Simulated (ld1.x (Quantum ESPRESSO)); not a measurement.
# Pseudopotential generation for carbon: ultrasoft, LDA (PW92)

Task: generate the file, and judge it by its errors in other configurations, its logarithmic derivatives, its ghosts and its cutoff.

Method: ld1.x (Quantum ESPRESSO) 7.5, LDA (PW92), scalar-relativistic.

## 1. The atom and the settings

The settings as typed:

```json
{"element": "carbon (C, Z = 6)", "type": "ultrasoft", "frozen core": "[He]", "valence charge": "4", "reference configuration": "2s2 2p2", "partial waves": "2s (bound): rcut 0.90, rcutus 1.20 bohr; 2s channel at 0.1 Ry: rcut 0.90, rcutus 1.20 bohr; 2p (bound): rcut 2.80, rcutus 3.15 bohr; 2p channel at 1.05 Ry: rcut 2.80, rcutus 3.15 bohr; 3d channel at 0.25 Ry: rcut 2.10, rcutus 2.70 bohr", "local potential": "all-electron potential smoothed inside 2.20 bohr (lloc = -1)", "core correction": "Bessel-smoothed model core inside 0.60 bohr", "augmentation charge": "built from norm-conserving waves at rcut, not smoothed further"}
```

The outer shells as boxes (Hund's rule for the drawing; the calculation is spin-unpolarised):

```
[He] core
2s [↑↓]
2p [↑ ][↑ ][  ]
```

## 2. The generation run

The input, C.in:

```
 &input
   title='C', zed=6., rel=1, dft='PW', iswitch=3,
   config='[He] 2s2 2p2 3d-2',
   nld=3, rlderiv=3.40, eminld=-3.0, emaxld=5.0, deld=0.02
 /
 &inputp
   pseudotype=3, tm=.true., lloc=-1, rcloc=2.20,
   nlcc=.true., new_core_ps=.true., rcore=0.60,
   file_pseudopw='C.UPF', file_wfcaegen='ae.wfc', file_wfcncgen='nc.wfc', file_beta='beta', file_chi='chi', file_wfcusgen='us.wfc'
 /
5
2S  1  0   2.00   0.00  0.90  1.20  0.0
2S  1  0   0.00   0.10  0.90  1.20  0.0
2P  2  1   2.00   0.00  2.80  3.15  0.0
2P  2  1   0.00   1.05  2.80  3.15  0.0
3D  3  2  -2.00   0.25  2.10  2.70  0.0
 &test
   configts(1)='2s2 2p2'
 /
```

Command:

```
ld1.x < C.in > C.out
```

What the program wrote to C.out (without the banner and most projector matrices):

```text
     Program LD1 v.7.5

     !!!!!!!!!!!!!!!!!!! WARNING !!!!!!!!!!!!!!!!!!!!!!!
     Message from routine ld1_readin:
     US requires at least two energies per channel 3D
     !!!!!!!!!!!!!!!!!!!!!!!!!!!!!!!!!!!!!!!!!!!!!!!!!!!
     --------------------------- All-electron run ----------------------------

     C
     scalar relativistic calculation

     atomic number is  6.00
     dft =PW   lsd =0 sic =0 latt =0  beta=0.20 tr2=1.0E-14
     Exchange-correlation= PW
                           (   1   4   0   0   0   0   0)
     mesh =1073 r(mesh) = 100.30751 a.u. xmin = -7.00 dx = 0.01250
     1 Ry =  13.60569312 eV, c = 137.03599908

     n l     nl                  e(Ry)          e(Ha)          e(eV)
     1 0     1S 1( 2.00)       -19.9039        -9.9519      -270.8063
     2 0     2S 1( 2.00)        -1.0025        -0.5012       -13.6393
     2 1     2P 1( 2.00)        -0.3981        -0.1990        -5.4159

     final scf error:  4.4E-15 reached in  19 iterations

     Etot =     -74.881076 Ry,     -37.440538 Ha,   -1018.808934 eV

     Ekin =      74.470655 Ry,      37.235328 Ha,    1013.224880 eV
     Encl =    -175.161028 Ry,     -87.580514 Ha,   -2383.187201 eV
     Eh   =      35.268433 Ry,      17.634216 Ha,     479.851471 eV
     Exc  =      -9.459135 Ry,      -4.729567 Ha,    -128.698085 eV

     normalization and overlap integrals

     s(1S/1S) =  1.000000  <r> =   0.2727  <r2> =    0.1008  r(max) =   0.1752
     s(2S/2S) =  1.000000  <r> =   1.5827  <r2> =    3.0389  r(max) =   1.2162
     s(2P/2P) =  1.000000  <r> =   1.7940  <r2> =    4.2258  r(max) =   1.1862

     ------------------------ End of All-electron run ------------------------

     --------------------- Generating US pseudopotential ---------------------

      Generating local potential from pseudized AE potential:
      Matching radius rcloc =   2.2000

      Local pseudo, rcloc= 2.189 Estimated cut-off energy=     5.07 Ry

      Computing core charge for nlcc:

       r > 0.60 : true rho core
      Core charge pseudized with two Bessel functions
      Integrated core pseudo-charge :   0.90

      Wfc   2S  rcut= 0.890  Using Troullier-Martins method
      Wfc-us  2S rcutus= 1.201  Estimated cut-off energy=    30.70 Ry

      Wfc   2S  rcut= 0.890  Using Troullier-Martins method
      Wfc-us  2S rcutus= 1.201  Estimated cut-off energy=    32.72 Ry

      Wfc   2P  rcut= 2.810  Using Troullier-Martins method
      Wfc-us  2P rcutus= 3.184  Estimated cut-off energy=     8.06 Ry

      Wfc   2P  rcut= 2.810  Using Troullier-Martins method
      Wfc-us  2P rcutus= 3.184  Estimated cut-off energy=     7.38 Ry

      Wfc   3D  rcut= 2.082  Using Troullier-Martins method
      Wfc-us  3D rcutus= 2.673  Estimated cut-off energy=    14.45 Ry

     ------------------- End of pseudopotential generation -------------------

     [... the all-electron block is printed once more ...]


     Computing logarithmic derivative in   3.41102

       Warning: n=2, l=1 expected 0 nodes, found 1
       Setting wfc to zero for this iteration
       (This warning will only be printed once per wavefunction)

     Computing logarithmic derivative in   3.41102
     Computing the partial wave expansion
     R is outside the sphere for l=    0 j= 0.00
     R is outside the sphere for l=    0 j= 0.00
     R is outside the sphere for l=    1 j= 0.00
     R is outside the sphere for l=    1 j= 0.00
     R is outside the sphere for l=    2 j= 0.00

     ---------------------- Testing the pseudopotential ----------------------

     C
     scalar relativistic calculation

     atomic number is  6.00   valence charge is  4.00
     dft =PW   lsd =0 sic =0 latt =0  beta=0.20 tr2=1.0E-14
     mesh =1073 r(mesh) = 100.30751 xmin = -7.00 dx = 0.01250

     n l     nl             e AE (Ry)        e PS (Ry)    De AE-PS (Ry)
     1 0     2S   1( 2.00)       -1.00247       -1.07663        0.07416  !
     2 1     2P   1( 2.00)       -0.39806       -0.46660        0.06854  !

     eps = 6.9E-15  iter = 13

     Etot =     -74.881076 Ry,     -37.440538 Ha,   -1018.808934 eV
     Etotps =   -12.482774 Ry,      -6.241387 Ha,    -169.836790 eV

     Ekin =       2.896999 Ry,       1.448500 Ha,      39.415684 eV
     Encl =     -20.422150 Ry,     -10.211075 Ha,    -277.857503 eV
     Ehrt =       8.636244 Ry,       4.318122 Ha,     117.502083 eV
     Ecxc =      -4.442339 Ry,      -2.221169 Ha,     -60.441100 eV
     (Ecc =      -1.547688 Ry,      -0.773844 Ha,     -21.057370 eV)
     Epseu=       0.848472 Ry,       0.424236 Ha,      11.544046 eV

     ---------------------- End of pseudopotential test ----------------------
```

It took 2 s on 1 thread of Intel Xeon Platinum 8488C, shared host. (Generation and the later configuration tests together.)

Partial waves on a coarse radial grid (AE all-electron, PS pseudo):

```csv
r (bohr),2s AE,2s PS,2p AE,2p PS
0.158,-0.3480,0.1630,0.1018,0.0088
0.315,-0.1280,0.3188,0.2737,0.0344
0.473,0.1874,0.4633,0.4319,0.0751
0.630,0.4533,0.5888,0.5520,0.1274
0.788,0.6414,0.6913,0.6343,0.1883
0.945,0.7535,0.7648,0.6825,0.2526
1.102,0.8058,0.8064,0.7040,0.3163
1.260,0.8141,0.8141,0.7053,0.3757
1.418,0.7920,0.7920,0.6919,0.4268
1.575,0.7510,0.7510,0.6687,0.4666
1.732,0.6989,0.6989,0.6391,0.4938
1.890,0.6409,0.6409,0.6053,0.5078
2.047,0.5818,0.5818,0.5697,0.5092
2.205,0.5232,0.5232,0.5330,0.4992
2.362,0.4677,0.4677,0.4968,0.4802
2.520,0.4155,0.4155,0.4611,0.4545
2.678,0.3673,0.3673,0.4268,0.4249
2.835,0.3238,0.3238,0.3941,0.3939
2.992,0.2845,0.2845,0.3632,0.3632
3.150,0.2490,0.2490,0.3339,0.3339
3.308,0.2174,0.2174,0.3064,0.3064
3.465,0.1896,0.1896,0.2809,0.2809
3.622,0.1650,0.1650,0.2573,0.2573
3.780,0.1433,0.1433,0.2352,0.2352
3.938,0.1242,0.1242,0.2147,0.2147
4.095,0.1076,0.1076,0.1960,0.1960
```

(Continued in part 2 of 2.)
